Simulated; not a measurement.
**B3F: a trial structure relaxed**

Where does B3F go from the start given, anti-BiF3 (D0_3) type (Fm-3m, No. 225)?

Method: DFT PBE, scalar-relativistic, plane waves, PAW.

2 further runs of the same task are left out: 2 set aside as unsound or not needed.

### Step 1. The system as given

The structure is cubic, space group Fm-3m (No. 225). Conventional cell: a = 5.158 Å, b = 5.158 Å, c = 5.158 Å, α = 90.00°, β = 90.00°, γ = 90.00°. Around B (site symmetry m-3m) lie 8 B at 2.23 Å. B (site symmetry -43m) has 4 B at 2.23 Å and 4 F at 2.23 Å as nearest neighbours. F (site symmetry m-3m) is surrounded by 8 B at 2.23 Å.

Coordinates:

```cif
data_structure
_symmetry_space_group_name_H-M 'P 1'
_symmetry_Int_Tables_number 1
_cell_length_a 3.6474
_cell_length_b 3.6474
_cell_length_c 3.6474
_cell_angle_alpha 60.000
_cell_angle_beta 60.000
_cell_angle_gamma 60.000
_cell_volume 34.31
loop_
_atom_site_label
_atom_site_type_symbol
_atom_site_fract_x
_atom_site_fract_y
_atom_site_fract_z
_atom_site_occupancy
B1 B 0.50000 0.50000 0.50000 1
B2 B 0.25000 0.25000 0.25000 1
B3 B 0.75000 0.75000 0.75000 1
F1 F 0.00000 0.00000 0.00000 1
```

### Step 2. Quick check of gap, pressure and forces

input.yaml

```yaml
crystal:
  lattice:
    - [0.0, 2.5791180512, 2.5791180512]
    - [2.5791180512, 0.0, 2.5791180512]
    - [2.5791180512, 2.5791180512, 0.0]
  atoms:
    - { symbol: B, position: [0.5, 0.5, 0.5] }
    - { symbol: B, position: [0.25, 0.25, 0.25] }
    - { symbol: B, position: [0.75, 0.75, 0.75] }
    - { symbol: F, position: [0.0, 0.0, 0.0] }
basis:
  ecutwfc: 420
kpoints:
  mp_grid: { grid: [6, 6, 6] }
hamiltonian:
  xc: pbe
scf:
  occupations: { method: gaussian, width: 0.1 }
  lower_state_search: "off"
output:
  forces: true
  stress: true
  eigenvalues: true
```

On the command line:

```bash
> dft run input.yaml --threads 1 --pin off --max-ram 2560MiB --backend cpu --events-out ev --progress --plain --runs-dir out
```

The log of the run, cut to the lines that bear on the results:

```text
Warning: RAYON_NUM_THREADS=1 ignored (pool sized by the plan → 1); use --threads N
[...]
Pseudopotentials: kind: paw
Pseudopotential: B, paw, valence charge 3, recommended cutoff 420 eV (normal), B.paw
Pseudopotential: F, paw, valence charge 7, recommended cutoff 420 eV (normal), F.paw
Functional definition: PBE
[...]
Crystal: 4 atoms, lattice volume = 34.312 Å³
Basis set: ecut = 420 eV, 645 PW (Γ), exchange–correlation on 50×50×50 points (8 copies of the dense FFT grid, shifted against one another)
Bands: 12, of which v1, the nominal top of the filled ones, is band 8 counted from 1 (7 counted from 0)
Symmetry: 48 space group operations
Space group: Fm-3m (ITA 225), of the structure as read, at distance tolerance 3.2e-5 Å
[...]
SCF converged after 6 iterations
Free energy (F): -1267.064431 eV
[...]
E sigma→0 (E₀):  -1267.056590 eV
Entropy (-TS):   -0.015682 eV (-3.920 meV/atom)
Fermi energy:    6.965669 eV
[...]
--- Forces (eV/Å), atoms counted from 1 ---
  atom   1  B      0.00000000    -0.00000000    -0.00000000
  atom   2  B      0.00000000    -0.00000000    -0.00000000
  atom   3  B      0.00000000    -0.00000000    -0.00000000
  atom   4  F     -0.00000000     0.00000000    -0.00000000
[...]
--- Stress (GPa, compression-positive) ---
      -16.657579       0.000000      -0.000000
        0.000000     -16.657579       0.000000
        0.000000       0.000000     -16.657579
  P = ⅓ Tr σ = -16.6576 GPa (-166.576 kbar)
--- Band table (eV; the first three rows and the last of 16) ---
  k-point 0: bands = ["-16.0225", "-3.1710", "2.4795", "2.4795", "2.4795", "7.2360", "7.2360", "7.2360", "8.3212", "8.3526", "8.3526", "8.3526"]
[...]
```

It took 0.97 s on 1 thread of Arm Neoverse N1, shared host; peak memory 0.25 GiB.

The probe gives pressure -16.7 GPa, largest force 0.00 eV/Å, gap on this mesh none (metal). With stress or forces this large, a rough relaxation on a coarse mesh goes ahead of the careful one.

[end of part 1 of 4]
